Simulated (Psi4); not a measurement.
# SiNH3ClO (SMILES [NH][SiH](O)Cl): U-wB97X/def2-SVP

Aim: the vertical ionisation energy of SiNH3ClO at U-wB97X/def2-SVP, from 2 runs. 

The results are computed with Psi4 1.11.

## Step 1: The molecule

SiNH3ClO has 7 atoms, charge 0, and is taken as a doublet. SMILES: `[NH][SiH](O)Cl`. The shape is that of a PBE0-D4/def2-TZVP optimisation. This is one conformer, not always the lowest.

Bond lengths: N1–Si2 1.738 Å, Si2–O3 1.624 Å, Si2–Cl4 2.056 Å, N1–H5 1.022 Å, Si2–H6 1.475 Å, O3–H7 0.960 Å. Angles: N1–Si2–O3 110.0°, N1–Si2–Cl4 103.5°, O3–Si2–Cl4 112.0°, N1–Si2–H6 116.4°, O3–Si2–H6 106.1°, Cl4–Si2–H6 109.1°, Si2–N1–H5 114.8°, Si2–O3–H7 118.0°.

## Step 2: Energy and forces at U-wB97X/def2-SVP

input.inp

```
memory 2200 MB

molecule mol {
  0 2
  N     -0.309900     1.111500    -0.879100
  Si    -0.073900    -0.114300     0.330400
  O      1.465600    -0.630300     0.304800
  Cl    -1.390000    -1.593900    -0.221000
  H     -1.151500     1.677300    -0.756300
  H     -0.348600     0.280200     1.724700
  H      1.869600    -0.798400    -0.549200
  units angstrom
  symmetry c1
}

set reference uks
set puream true
set e_convergence 1e-09
set d_convergence 1e-08
set scf_type pk
set dft_radial_points 99
set dft_spherical_points 590
set maxiter 100

result, w = gradient("wb97x/def2-SVP", return_wfn=True)
oeprop(w, "DIPOLE", "QUADRUPOLE", "MAYER_INDICES", title="WB97X")
```

Run with:

```
psi4 input.inp input.out -n 1
```

input.out:

```text
[...]
  Running in c1 symmetry.
[...]
  Nuclear repulsion =  216.933065285409384
[...]
  Multiplicity = 2
[...]
  Nalpha       = 25
  Nbeta        = 24
[...]
    Number of basis functions: 79
[...]
   @UKS iter   1:  -880.90695513544949   -4.84348e-01   8.79643e-03 DIIS/ADIIS
[...]
   @UKS iter  18:  -881.13661112732609   -2.84217e-12   5.08321e-09 DIIS
[...]
   @S^2 Observed:                7.535941096E-01
[...]
  @UKS Final Energy:  -881.13661112732609
   => Energetics <=
    Nuclear Repulsion Energy =            216.9330652854093842
    One-Electron Energy =               -1648.0205291044571823
    Two-Electron Energy =                 599.1020332441785285
    DFT Exchange-Correlation Energy =     -49.1511805524567862
    Empirical Dispersion Energy =           0.0000000000000000
    VV10 Nonlocal Energy =                  0.0000000000000000
    Total Energy =                       -881.1366111273260913
[...]
  -Total Gradient:
     Atom            X                  Y                   Z
    ------   -----------------  -----------------  -----------------
       1       -0.002222237277    -0.001538424878     0.003563412256
       2        0.007153266656    -0.003333583650    -0.005566273089
       3       -0.011031302545     0.004134734888    -0.000721069872
       4        0.003116278965     0.003565074279     0.001294687188
       5        0.003596867856    -0.002753355611     0.000217866961
       6        0.000847593831    -0.000538830550    -0.000969978162
       7       -0.001627350641     0.000548268714     0.001837738278
[...]
 Multipole Moments:
 ------------------------------------------------------------------------------------
     Multipole            Electronic (a.u.)      Nuclear  (a.u.)        Total (a.u.)
 ------------------------------------------------------------------------------------
 L = 1.  Multiply by 2.5417464519 to convert [e a0] to [Debye]
 Dipole X            :         -2.2874179            2.2495956           -0.0378224
 Dipole Y            :         -3.1531944            3.5833792            0.4301847
 Dipole Z            :         -0.7912167            0.7165335           -0.0746832
 Magnitude           :                                                    0.4382545
 L = 2.  Multiply by 1.3450342976 to convert [e a0^2] to [Debye ang]
 Quadrupole XX       :       -210.0162424          183.2538247          -26.7624176
 Quadrupole XY       :        -63.6269439           60.8697022           -2.7572418
[...]
```

Run time: 41 s. Hardware: 1 thread of Intel Xeon Platinum 8259CL at 2.50GHz (Skylake/Cascade Lake), shared host; peak memory 1 GiB.

## Step 3: The singlet cation: the energy at wB97X/def2-SVP

clh3nosi.xyz

```xyz
7
ClH3NOSi
N     -0.309900     1.111500    -0.879100
Si    -0.073900    -0.114300     0.330400
O      1.465600    -0.630300     0.304800
Cl    -1.390000    -1.593900    -0.221000
H     -1.151500     1.677300    -0.756300
H     -0.348600     0.280200     1.724700
H      1.869600    -0.798400    -0.549200
```

run.py

```python
import psi4

psi4.set_memory('2200 MB')
psi4.set_num_threads(1)
psi4.core.set_output_file('run.log', False)

with open('clh3nosi.xyz') as f:
    atoms = ''.join(f.readlines()[2:])
mol = psi4.geometry('1 1\n' + atoms + 'symmetry c1')

psi4.set_options({
    'puream': True,
    'e_convergence': 1e-09,
    'd_convergence': 1e-08,
    'scf_type': 'pk',
    'dft_radial_points': 99,
    'dft_spherical_points': 590,
})

e = psi4.energy("wb97x/def2-SVP", molecule=mol)
print('E =', round(e, 9))
```

Run with:

```
python run.py
```

run.log:

```text
[...]
  Running in c1 symmetry.
[...]
  Nuclear repulsion =  216.933065285409384
[...]
  Multiplicity = 1
[...]
  Nalpha       = 24
  Nbeta        = 24
[...]
    Number of basis functions: 79
[...]
   @RKS iter   1:  -880.55704236967233   -1.34435e-01   7.28127e-03 DIIS/ADIIS
[...]
   @RKS iter  19:  -880.70566942355151   -2.80806e-11   8.87226e-09 DIIS
[...]
    Orbital Energies [Eh]
    ---------------------
    Doubly Occupied:
       1A   -101.725442     2A    -66.421188     3A    -19.432490
       4A    -14.807533     5A     -9.797404     6A     -7.564435
       7A     -7.557279     8A     -7.554715     9A     -5.685442
      10A     -4.046745    11A     -4.045627    12A     -4.042528
      13A     -1.346858    14A     -1.272778    15A     -1.189586
      16A     -0.933551    17A     -0.870624    18A     -0.795124
      19A     -0.750460    20A     -0.713470    21A     -0.695285
      22A     -0.673715    23A     -0.653981    24A     -0.648297
[...]
  @RKS Final Energy:  -880.70566942355151
   => Energetics <=
    Nuclear Repulsion Energy =            216.9330652854093842
    One-Electron Energy =               -1635.6485128862159399
    Two-Electron Energy =                 586.9437293490240108
    DFT Exchange-Correlation Energy =     -48.9339511717690172
    Empirical Dispersion Energy =           0.0000000000000000
    VV10 Nonlocal Energy =                  0.0000000000000000
    Total Energy =                       -880.7056694235515124
[...]
 Multipole Moments:
 ------------------------------------------------------------------------------------
     Multipole            Electronic (a.u.)      Nuclear  (a.u.)        Total (a.u.)
 ------------------------------------------------------------------------------------
 L = 1.  Multiply by 2.5417464519 to convert [e a0] to [Debye]
 Dipole X            :         -2.5597195            2.2495956           -0.3101239
 Dipole Y            :         -1.9520711            3.5833792            1.6313081
 Dipole Z            :         -1.2038650            0.7165335           -0.4873314
 Magnitude           :                                                    1.7305591
[...]
```

On the terminal:

```text
E = -880.705669424
```

Run time: 23 s. Hardware: 1 thread of Intel Xeon Platinum 8259CL at 2.50GHz (Skylake/Cascade Lake), shared host; peak memory 1 GiB.

## Step 4: Outcome

Level: U-wB97X/def2-SVP.

| quantity | value |
| --- | --- |
| doublet SiNH3ClO: total energy | -881.13661 Eh |
| doublet SiNH3ClO: dipole moment | 1.11 D |
| doublet SiNH3ClO: HOMO energy (highest over α and β) | -10.58 eV |
| doublet SiNH3ClO: LUMO energy (lowest over α and β) | -1.25 eV |
| doublet SiNH3ClO: ⟨S²⟩ | 0.754 |
| doublet SiNH3ClO: largest force on an atom | 0.607 eV/Å |
| singlet cation: total energy | -880.70567 Eh |
| singlet cation: HOMO energy | -17.64 eV |
| singlet cation: LUMO energy | -11.50 eV |
| singlet cation: HOMO–LUMO gap | 6.14 eV |
| vertical ionisation energy (to the singlet cation) | 11.727 eV |

Removing an electron at fixed nuclei costs 11.73 eV (270 kcal/mol). The largest force (doublet SiNH3ClO) is 0.61 eV/Å: the shape isn't a stationary point for this species at this level. Only the singlet of the ionised species was computed; a triplet could lie lower.
